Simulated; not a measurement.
# InSbO4: the cost of one run

Computed with an electronic-structure code (DFT PBE, scalar-relativistic, plane waves, PAW, unless a step's input says otherwise).

1 further run of the same task is left out (it didn't finish).

### Step 1. The structure to begin with

It takes space group Cmmm (No. 65, orthorhombic). Conventional cell: a = 6.971 Å, b = 7.301 Å, c = 3.102 Å, α = 90.00°, β = 90.00°, γ = 90.00°. In (site symmetry mmm) is surrounded by 6 O at 2.08 Å. Sb (site symmetry mmm) is surrounded by 6 O at 2.10 to 2.21 Å. O (site symmetry 2mm) is surrounded by 2 In at 2.08 Å and 1 Sb at 2.10 Å. O (site symmetry m2m) has 1 In at 2.08 Å and 2 Sb at 2.21 Å as nearest neighbours.

As a file:

```xyz
6
Lattice="3.4857 -3.6506 0.0000 3.4857 3.6506 0.0000 0.0000 0.0000 3.1016" Properties=species:S:1:pos:R:3 pbc="T T T"
In    3.4857    0.0000    0.0000
Sb    0.0000    0.0000    1.5508
O     2.1033    0.0000    1.5508
O     4.8682    0.0000    1.5508
O     3.4857   -2.0787    0.0000
O     3.4857    2.0787    0.0000
```

The cell is invented: species swapped into a database cell of AlWO4 (Cmmm, No. 65), with In on the Al sites and Sb on the W sites. Lengths come from tabulated atomic sizes and are only a guess.

### Step 2. A first look at the guess

input.yaml reads:

```yaml
crystal:
  lattice:
    - [3.48573813, -3.65057837, 0.0]
    - [3.48573813, 3.65057837, 0.0]
    - [0.0, 0.0, 3.10155938]
  atoms:
    - { symbol: In, position: [0.5, 0.5, 0.0] }
    - { symbol: Sb, position: [0.0, 0.0, 0.5] }
    - { symbol: O, position: [0.30170366, 0.30170366, 0.5] }
    - { symbol: O, position: [0.69829634, 0.69829634, 0.5] }
    - { symbol: O, position: [0.78470738, 0.21529262, 0.0] }
    - { symbol: O, position: [0.21529262, 0.78470738, 0.0] }
basis:
  ecutwfc: 420
kpoints:
  mp_grid: { grid: [4, 4, 6] }
hamiltonian:
  xc: pbe
scf:
  occupations: { method: gaussian, width: 0.1 }
  lower_state_search: "off"
output:
  forces: true
  stress: true
  eigenvalues: true
```

On the command line:

```console
$ dft run input.yaml --threads 1 --pin off --max-ram 2560MiB --backend cpu --events-out ev --progress --plain --runs-dir out
```

Q: Estimate wall time and peak memory on 1 thread of Arm Neoverse V1, shared host.

About 4.4 s, with a peak of 0.37 GiB.
